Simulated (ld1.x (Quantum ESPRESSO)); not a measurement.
# Pseudopotential generation for Mn: RRKJ, LDA (PW92), part 2 of 2

Do these settings give a usable potential? It is generated, then checked for transferability, scattering, ghosts and hardness.

ld1.x (Quantum ESPRESSO) 7.5; LDA (PW92), scalar-relativistic. Earlier steps stand in the parts before.

## (3) Configuration tests

Contents of Mn.test.in:

```
 &input
   title='Mn', zed=25., rel=1, dft='PW', iswitch=2,
   config='[Ar] 3d5 4s2 4p0'
 /
 &test
   file_pseudo='Mn.UPF', nconf=10,
   configts(1)='3d5 4s2 4p0',
   configts(2)='3d5 4s1 4p0',
   configts(3)='3d5 4s0 4p0',
   configts(4)='3d4 4s0 4p0',
   configts(5)='3d5 4s0 4p2',
   configts(6)='3d5 4s1.5 4p0',
   configts(7)='3d4 4s2 4p1',
   configts(8)='3d5.5 4s1.5 4p0',
   configts(9)='3d5 4s2 4p0', lsdts(9)=1,
   configts(10)='3d5 4s1 4p0', lsdts(10)=1
 /
```

Run with:

```bash
$ ld1.x < Mn.test.in > Mn.test.out
```

Mn.test.out, the pseudopotential blocks, each with the warnings that came before it:

```text
     ---------------------- Testing the pseudopotential ----------------------

     Mn
     scalar relativistic calculation

     atomic number is 25.00   valence charge is  7.00
     dft =PW   lsd =0 sic =0 latt =0  beta=0.20 tr2=1.0E-14
     mesh =1187 r(mesh) = 100.09544 xmin = -7.00 dx = 0.01250

     n l     nl             e AE (Ry)        e PS (Ry)    De AE-PS (Ry)
     3 2     3D   1( 5.00)       -0.51516       -0.51516        0.00000
     1 0     4S   1( 2.00)       -0.38828       -0.38828        0.00000
     2 1     4P   1( 0.00)       -0.10807       -0.10807       -0.00000

     eps = 3.4E-15  iter = 13

     Etot =   -2312.282994 Ry,   -1156.141497 Ha,  -31460.212834 eV
     Etotps =   -49.250257 Ry,     -24.625128 Ha,    -670.083877 eV

     Ekin =      54.901719 Ry,      27.450860 Ha,     746.975945 eV
     Encl =     -42.354010 Ry,     -21.177005 Ha,    -576.255656 eV
     Ehrt =      27.647928 Ry,      13.823964 Ha,     376.169218 eV
     Ecxc =     -29.241026 Ry,     -14.620513 Ha,    -397.844432 eV
     (Ecc =     -19.045836 Ry,      -9.522918 Ha,    -259.131797 eV)
     Epseu=     -60.204868 Ry,     -30.102434 Ha,    -819.128953 eV

     ---------------------- End of pseudopotential test ----------------------

     ---------------------- Testing the pseudopotential ----------------------

     Mn
     scalar relativistic calculation

     atomic number is 25.00   valence charge is  7.00
     dft =PW   lsd =0 sic =0 latt =0  beta=0.20 tr2=1.0E-14
     mesh =1187 r(mesh) = 100.09544 xmin = -7.00 dx = 0.01250

     n l     nl             e AE (Ry)        e PS (Ry)    De AE-PS (Ry)
     3 2     3D   1( 5.00)       -1.11826       -1.11412       -0.00414
     1 0     4S   1( 1.00)       -0.89400       -0.89519        0.00119
     2 1     4P   1( 0.00)       -0.54310       -0.54386        0.00076

     eps = 2.0E-15  iter = 12

     Etot =   -2311.647476 Ry,   -1155.823738 Ha,  -31451.566162 eV
     Etotps =   -48.614235 Ry,     -24.307117 Ha,    -661.430361 eV
     dEtot_ae =       0.635519 Ry
     dEtot_ps =       0.636022 Ry,   Delta E=      -0.000503 Ry

     Ekin =      55.581665 Ry,      27.790833 Ha,     756.227080 eV
     Encl =     -37.898410 Ry,     -18.949205 Ha,    -515.634142 eV
     Ehrt =      23.782032 Ry,      11.891016 Ha,     323.571025 eV
     Ecxc =     -28.888468 Ry,     -14.444234 Ha,    -393.047633 eV
     (Ecc =     -19.045836 Ry,      -9.522918 Ha,    -259.131797 eV)
     Epseu=     -61.191053 Ry,     -30.595527 Ha,    -832.546691 eV

     ---------------------- End of pseudopotential test ----------------------

     ---------------------- Testing the pseudopotential ----------------------

     Mn
     scalar relativistic calculation

     atomic number is 25.00   valence charge is  7.00
     dft =PW   lsd =0 sic =0 latt =0  beta=0.20 tr2=1.0E-14
     mesh =1187 r(mesh) = 100.09544 xmin = -7.00 dx = 0.01250

     n l     nl             e AE (Ry)        e PS (Ry)    De AE-PS (Ry)
     3 2     3D   1( 5.00)       -1.80966       -1.80439       -0.00527  !
     1 0     4S   1( 0.00)       -1.43895       -1.44549        0.00654  !
     2 1     4P   1( 0.00)       -1.02183       -1.02666        0.00483

     eps = 3.6E-17  iter =  9

     Etot =   -2310.481058 Ry,   -1155.240529 Ha,  -31435.696246 eV
     Etotps =   -47.444545 Ry,     -23.722273 Ha,    -645.515921 eV
     dEtot_ae =       1.801936 Ry
     dEtot_ps =       1.805711 Ry,   Delta E=      -0.003776 Ry

     Ekin =      56.495030 Ry,      28.247515 Ha,     768.654040 eV
     Encl =     -32.773204 Ry,     -16.386602 Ha,    -445.902153 eV
     Ehrt =      19.943045 Ry,       9.971523 Ha,     271.338957 eV
     Ecxc =     -28.522613 Ry,     -14.261306 Ha,    -388.069918 eV
     (Ecc =     -19.045836 Ry,      -9.522918 Ha,    -259.131797 eV)
     Epseu=     -62.586804 Ry,     -31.293402 Ha,    -851.536847 eV

     ---------------------- End of pseudopotential test ----------------------

     Warning: n=3, l=2 expected 0 nodes, found 1
     ---------------------- Testing the pseudopotential ----------------------

     Mn
     scalar relativistic calculation

     atomic number is 25.00   valence charge is  7.00
     dft =PW   lsd =0 sic =0 latt =0  beta=0.20 tr2=1.0E-14
     mesh =1187 r(mesh) = 100.09544 xmin = -7.00 dx = 0.01250

     n l     nl             e AE (Ry)        e PS (Ry)    De AE-PS (Ry)
     3 2     3D   1( 4.00)       -3.04968       -3.13764        0.08796  !
     1 0     4S   1( 0.00)       -2.21712       -2.24129        0.02417  !
     2 1     4P   1( 0.00)       -1.71334       -1.71537        0.00203

     eps = 5.9E-15  iter =  7

     Etot =   -2308.069150 Ry,   -1154.034575 Ha,  -31402.880565 eV
     Etotps =   -44.995487 Ry,     -22.497744 Ha,    -612.194789 eV
     dEtot_ae =       4.213844 Ry
     dEtot_ps =       4.254769 Ry,   Delta E=      -0.040925 Ry

     Ekin =      49.596403 Ry,      24.798201 Ha,     674.793439 eV
     Encl =     -26.363703 Ry,     -13.181852 Ha,    -358.696455 eV
     Ehrt =      13.800459 Ry,       6.900229 Ha,     187.764805 eV
     Ecxc =     -27.066246 Ry,     -13.533123 Ha,    -368.255043 eV
     (Ecc =     -19.045836 Ry,      -9.522918 Ha,    -259.131797 eV)
     Epseu=     -54.962399 Ry,     -27.481200 Ha,    -747.801535 eV

     ---------------------- End of pseudopotential test ----------------------

     ---------------------- Testing the pseudopotential ----------------------

     Mn
     scalar relativistic calculation

     atomic number is 25.00   valence charge is  7.00
     dft =PW   lsd =0 sic =0 latt =0  beta=0.20 tr2=1.0E-14
     mesh =1187 r(mesh) = 100.09544 xmin = -7.00 dx = 0.01250

     n l     nl             e AE (Ry)        e PS (Ry)    De AE-PS (Ry)
     3 2     3D   1( 5.00)       -0.72864       -0.73165        0.00300
     1 0     4S   1( 0.00)       -0.52128       -0.52238        0.00110
     2 1     4P   1( 2.00)       -0.20794       -0.20799        0.00005

     eps = 2.7E-15  iter = 19

     Etot =   -2311.689258 Ry,   -1155.844629 Ha,  -31452.134640 eV
     Etotps =   -48.655589 Ry,     -24.327794 Ha,    -661.993009 eV
     dEtot_ae =       0.593736 Ry
     dEtot_ps =       0.594668 Ry,   Delta E=      -0.000931 Ry

     Ekin =      56.129834 Ry,      28.064917 Ha,     763.685301 eV
     Encl =     -40.694062 Ry,     -20.347031 Ha,    -553.670924 eV
     Ehrt =      26.280034 Ry,      13.140017 Ha,     357.558075 eV
     Ecxc =     -29.067657 Ry,     -14.533829 Ha,    -395.485623 eV
     (Ecc =     -19.045836 Ry,      -9.522918 Ha,    -259.131797 eV)
     Epseu=     -61.303737 Ry,     -30.651869 Ha,    -834.079839 eV

     ---------------------- End of pseudopotential test ----------------------

     ---------------------- Testing the pseudopotential ----------------------

     Mn
     scalar relativistic calculation

     atomic number is 25.00   valence charge is  7.00
     dft =PW   lsd =0 sic =0 latt =0  beta=0.20 tr2=1.0E-14
     mesh =1187 r(mesh) = 100.09544 xmin = -7.00 dx = 0.01250

     n l     nl             e AE (Ry)        e PS (Ry)    De AE-PS (Ry)
     3 2     3D   1( 5.00)       -0.80366       -0.80150       -0.00215
     1 0     4S   1( 1.50)       -0.63280       -0.63317        0.00037
     2 1     4P   1( 0.00)       -0.31523       -0.31544        0.00021

     eps = 7.8E-15  iter = 14

     Etot =   -2312.028554 Ry,   -1156.014277 Ha,  -31456.750992 eV
     Etotps =   -48.995713 Ry,     -24.497857 Ha,    -666.620641 eV
     dEtot_ae =       0.254441 Ry
     dEtot_ps =       0.254543 Ry,   Delta E=      -0.000103 Ry

     Ekin =      55.217043 Ry,      27.608521 Ha,     751.266138 eV
     Encl =     -40.223273 Ry,     -20.111637 Ha,    -547.265509 eV
     Ehrt =      25.731259 Ry,      12.865629 Ha,     350.091610 eV
     Ecxc =     -29.069809 Ry,     -14.534905 Ha,    -395.514901 eV
     (Ecc =     -19.045836 Ry,      -9.522918 Ha,    -259.131797 eV)
     Epseu=     -60.650933 Ry,     -30.325466 Ha,    -825.197978 eV

     ---------------------- End of pseudopotential test ----------------------

     ---------------------- Testing the pseudopotential ----------------------

     Mn
     scalar relativistic calculation

     atomic number is 25.00   valence charge is  7.00
     dft =PW   lsd =0 sic =0 latt =0  beta=0.20 tr2=1.0E-14
     mesh =1187 r(mesh) = 100.09544 xmin = -7.00 dx = 0.01250

     n l     nl             e AE (Ry)        e PS (Ry)    De AE-PS (Ry)
     3 2     3D   1( 4.00)       -0.97283       -1.04558        0.07275  !
     1 0     4S   1( 2.00)       -0.53965       -0.54018        0.00053
     2 1     4P   1( 1.00)       -0.20060       -0.19677       -0.00384

     eps = 6.3E-15  iter = 26

     Etot =   -2311.700227 Ry,   -1155.850113 Ha,  -31452.283878 eV
     Etotps =   -48.633380 Ry,     -24.316690 Ha,    -661.690845 eV
     dEtot_ae =       0.582768 Ry
     dEtot_ps =       0.616876 Ry,   Delta E=      -0.034109 Ry

     Ekin =      48.890843 Ry,      24.445421 Ha,     665.193805 eV
     Encl =     -40.978408 Ry,     -20.489204 Ha,    -557.539642 eV
     Ehrt =      24.875734 Ry,      12.437867 Ha,     338.451607 eV
     Ecxc =     -28.379482 Ry,     -14.189741 Ha,    -386.122526 eV
     (Ecc =     -19.045836 Ry,      -9.522918 Ha,    -259.131797 eV)
     Epseu=     -53.042067 Ry,     -26.521034 Ha,    -721.674088 eV

     ---------------------- End of pseudopotential test ----------------------

     ---------------------- Testing the pseudopotential ----------------------

     Mn
     scalar relativistic calculation

     atomic number is 25.00   valence charge is  7.00
     dft =PW   lsd =0 sic =0 latt =0  beta=0.20 tr2=1.0E-14
     mesh =1187 r(mesh) = 100.09544 xmin = -7.00 dx = 0.01250

     n l     nl             e AE (Ry)        e PS (Ry)    De AE-PS (Ry)
     3 2     3D   1( 5.50)       -0.37693       -0.36054       -0.01640  !
     1 0     4S   1( 1.50)       -0.35080       -0.35404        0.00324
     2 1     4P   1( 0.00)       -0.09013       -0.09241        0.00228

     eps = 7.0E-15  iter = 11

     Etot =   -2312.320403 Ry,   -1156.160201 Ha,  -31460.721801 eV
     Etotps =   -49.282276 Ry,     -24.641138 Ha,    -670.519530 eV
     dEtot_ae =      -0.037408 Ry
     dEtot_ps =      -0.032020 Ry,   Delta E=      -0.005388 Ry

     Ekin =      57.186225 Ry,      28.593113 Ha,     778.058229 eV
     Encl =     -42.666210 Ry,     -21.333105 Ha,    -580.503363 eV
     Ehrt =      28.531584 Ry,      14.265792 Ha,     388.191976 eV
     Ecxc =     -29.526428 Ry,     -14.763214 Ha,    -401.727524 eV
     (Ecc =     -19.045836 Ry,      -9.522918 Ha,    -259.131797 eV)
     Epseu=     -62.807447 Ry,     -31.403723 Ha,    -854.538848 eV

     ---------------------- End of pseudopotential test ----------------------

     ---------------------- Testing the pseudopotential ----------------------

     Mn
     scalar relativistic calculation

     atomic number is 25.00   valence charge is  7.00
     dft =PW   lsd =1 sic =0 latt =0  beta=0.20 tr2=1.0E-14
     mesh =1187 r(mesh) = 100.09544 xmin = -7.00 dx = 0.01250

     n l     nl             e AE (Ry)        e PS (Ry)    De AE-PS (Ry)
     3 2     3D   1( 5.00)       -0.61095       -0.61000       -0.00096
     1 0     4S   1( 1.00)       -0.41835       -0.41879        0.00044
     2 1     4P   1( 0.00)       -0.12182       -0.12168       -0.00014
     3 2     3D   2( 0.00)       -0.30475       -0.29899       -0.00576  !
     1 0     4S   2( 1.00)       -0.34166       -0.34246        0.00079
     2 1     4P   2( 0.00)       -0.09220       -0.09315        0.00095

     eps = 5.9E-15  iter = 16

     Etot =   -2312.668648 Ry,   -1156.334324 Ha,  -31465.459924 eV
     Etotps =   -49.641447 Ry,     -24.820723 Ha,    -675.406291 eV
     dEtot_ae =      -0.385654 Ry
     dEtot_ps =      -0.391190 Ry,   Delta E=       0.005536 Ry

     Ekin =      55.829221 Ry,      27.914610 Ha,     759.595242 eV
     Encl =     -42.352599 Ry,     -21.176299 Ha,    -576.236461 eV
     Ehrt =      27.895743 Ry,      13.947872 Ha,     379.540920 eV
     Ecxc =     -29.743775 Ry,     -14.871888 Ha,    -404.684678 eV
     (Ecc =     -19.045836 Ry,      -9.522918 Ha,    -259.131797 eV)
     Epseu=     -61.270037 Ry,     -30.635018 Ha,    -833.621315 eV

     ---------------------- End of pseudopotential test ----------------------

     ---------------------- Testing the pseudopotential ----------------------

     Mn
     scalar relativistic calculation

     atomic number is 25.00   valence charge is  7.00
     dft =PW   lsd =1 sic =0 latt =0  beta=0.20 tr2=1.0E-14
     mesh =1187 r(mesh) = 100.09544 xmin = -7.00 dx = 0.01250

     n l     nl             e AE (Ry)        e PS (Ry)    De AE-PS (Ry)
     3 2     3D   1( 5.00)       -1.21654       -1.21268       -0.00386
     1 0     4S   1( 1.00)       -0.94481       -0.94620        0.00139
     2 1     4P   1( 0.00)       -0.57849       -0.57901        0.00052
     3 2     3D   2( 0.00)       -0.87520       -0.86686       -0.00834  !
     1 0     4S   2( 0.00)       -0.76093       -0.76190        0.00097
     2 1     4P   2( 0.00)       -0.44602       -0.44730        0.00129

     eps = 4.5E-16  iter = 12

     Etot =   -2312.111987 Ry,   -1156.055994 Ha,  -31457.886166 eV
     Etotps =   -49.083834 Ry,     -24.541917 Ha,    -667.819579 eV
     dEtot_ae =       0.171007 Ry
     dEtot_ps =       0.166423 Ry,   Delta E=       0.004584 Ry

     Ekin =      56.204735 Ry,      28.102367 Ha,     764.704373 eV
     Encl =     -38.024305 Ry,     -19.012153 Ha,    -517.347029 eV
     Ehrt =      24.072386 Ry,      12.036193 Ha,     327.521490 eV
     Ecxc =     -29.457470 Ry,     -14.728735 Ha,    -400.789301 eV
     (Ecc =     -19.045836 Ry,      -9.522918 Ha,    -259.131797 eV)
     Epseu=     -61.879178 Ry,     -30.939589 Ha,    -841.909111 eV

     ---------------------- End of pseudopotential test ----------------------
```

The tests as a table, with energies relative to 3d5 4s2 4p0. Spin-polarised rows fill open shells by Hund's rule and count from the unpolarised reference. A star marks tests that logged a warning. The frozen-core shift comes from a second all-electron run, not shown, with the core orbitals held at their reference shape; it is that run's ΔE less the relaxed one.

| valence configuration | charge | ΔE all-electron (eV) | error AE − PS (meV) | frozen-core shift (meV) |
| --- | --- | --- | --- | --- |
| 3d5 4s1 4p0 | +1 | 8.647 | -6.8 | +1.8 |
| 3d5 4s0 4p0 | +2 | 24.517 | -51 | n/a |
| 3d4 4s0 4p0 * | +3 | 57.332 | -557 | +343 |
| 3d5 4s0 4p2 | 0 | 8.078 | -13 | +2.0 |
| 3d5 4s1.5 4p0 | +0.5 | 3.462 | -1.4 | +0.5 |
| 3d4 4s2 4p1 | 0 | 7.929 | -464 | +185 |
| 3d5.5 4s1.5 4p0 | 0 | -0.509 | -73 | +24 |
| 3d5 4s2 4p0 (spin-polarised) | 0 | -5.247 | +75 | +26 |
| 3d5 4s1 4p0 (spin-polarised) | +1 | 2.327 | +62 | +20 |

## (4) Scattering by logarithmic derivatives

Taken from the files of the generation run. The phase is arctan(r·u′/u) with u = r·R, unwrapped, with energies in Ry. A pole is an energy at which the radial function vanishes at the test radius. The pseudo phase is shifted by a multiple of π to meet the all-electron one at the reference energy. Levels narrower than the energy grid can be missing from the poles. The last column is the largest difference on the grid between −1 and +1 Ry.

```tsv
channel	radius (bohr)	reference (Ry)	poles AE	poles PS	window around the reference with phases within 0.05 rad (Ry)	largest difference near zero (rad)
s	2.97	-0.39	0.82	0.77, 4.87	below 1.8	0.011
p	2.97	-0.11	1.64	1.61	below 3.7	0.003
d	2.97	-0.52	-0.43, 3.10	-0.43, 4.07	below 0.4	0.185
```

Phases (rad) along the scan:

| E (Ry) | d AE | d PS | p AE | p PS |
| --- | --- | --- | --- | --- |
| -3.00 | 1.379 | 1.379 | 1.363 | 1.361 |
| -2.52 | 1.362 | 1.362 | 1.340 | 1.339 |
| -2.04 | 1.339 | 1.339 | 1.309 | 1.307 |
| -1.56 | 1.304 | 1.305 | 1.261 | 1.260 |
| -1.08 | 1.235 | 1.239 | 1.179 | 1.178 |
| -0.60 | 0.437 | 0.451 | 0.997 | 0.996 |
| -0.12 | -1.843 | -1.831 | 0.371 | 0.371 |
| 0.36 | -2.036 | -1.995 | -0.937 | -0.940 |
| 0.84 | -2.462 | -2.277 | -1.362 | -1.366 |
| 1.32 | -3.691 | -3.095 | -1.512 | -1.516 |
| 1.80 | -4.357 | -4.074 | -1.596 | -1.601 |
| 2.28 | -4.563 | -4.416 | -1.662 | -1.669 |
| 2.76 | -4.664 | -4.555 | -1.731 | -1.741 |
| 3.24 | -4.731 | -4.632 | -1.828 | -1.847 |
| 3.72 | -4.788 | -4.683 | -2.022 | -2.075 |
| 4.20 | -4.852 | -4.723 | -2.675 | -2.905 |
| 4.68 | -4.946 | -4.757 | -3.975 | -4.098 |

## (5) Plane-wave convergence, by spherical Bessel functions

This step uses the generator's waves and projectors in a separate script. Basis: spherical Bessel functions vanishing at 20 bohr, q² up to the cutoff; potential fixed at the reference.

All-electron valence levels (Ry): 4p -0.1081, 3d -0.5152, 4s -0.3883. The lowest levels of each channel (Ry) by cutoff; the last column sums, over occupied levels, occupation times the distance from the level at 400 Ry. A positive value at high cutoff is not a bound level.

| cutoff (Ry) | p #1 | d #1 | s #1 | f #1 | Σ f·Δε (mRy) |
| --- | --- | --- | --- | --- | --- |
| 8 | -0.1071 | 0.0575 | -0.3861 | 0.1114 | 2868.0 |
| 15 | -0.1080 | 0.0575 | -0.3874 | 0.1114 | 2865.2 |
| 21 | -0.1081 | 0.0573 | -0.3882 | 0.1114 | 2863.0 |
| 35 | -0.1081 | 0.0566 | -0.3883 | 0.1114 | 2859.2 |
| 45 | -0.1081 | 0.0549 | -0.3883 | 0.1114 | 2850.9 |
| 60 | -0.1081 | -0.0335 | -0.3883 | 0.1114 | 2408.5 |
| 80 | -0.1081 | -0.3482 | -0.3883 | 0.1114 | 835.2 |
| 110 | -0.1081 | -0.5034 | -0.3883 | 0.1114 | 58.9 |
| 140 | -0.1081 | -0.5150 | -0.3883 | 0.1114 | 1.1 |
| 160 | -0.1081 | -0.5151 | -0.3883 | 0.1114 | 0.7 |
| 200 | -0.1081 | -0.5152 | -0.3883 | 0.1114 | 0.1 |
| 400 | -0.1081 | -0.5152 | -0.3883 | 0.1114 | 0.0 |

The sum stays within 10 mRy from 140 Ry and within 1 mRy from 160 Ry. The sum leaves out empty levels, which can need more. Ghost test: no level below the all-electron spectrum of its channel (p, d, s, f tested).

## (6) Outcome

The summary covers parts 1 to 2.

| quantity | value |
| --- | --- |
| cutoffs for 10 and 1 mRy, occupied levels | 140 Ry and 160 Ry |
| bound ghosts | none found |
| largest test error (AE − PS), unpolarised tests | -557 meV, for 3d4 4s0 4p0 (this test logged a warning) |
| largest phase difference near zero energy, channels read | 0.185 rad |

In words: The worst unpolarised test, 3d4 4s0 4p0, is off by 557 meV on 57.3 eV; by total energies transferability rates as poor. The potential is very hard: the looser tolerance needs 140 Ry. The slowest occupied level is 3d: taken alone it needs 140 Ry to come within 1 mRy, against 15 Ry for 4s. It is free of bound ghosts as far as tested. Near zero energy the largest phase difference among the channels read is 0.19 rad, in the d channel.

The run behind this took 2.1 s of wall time on one thread of Arm Neoverse V2. The machine was shared, so the time is rough.
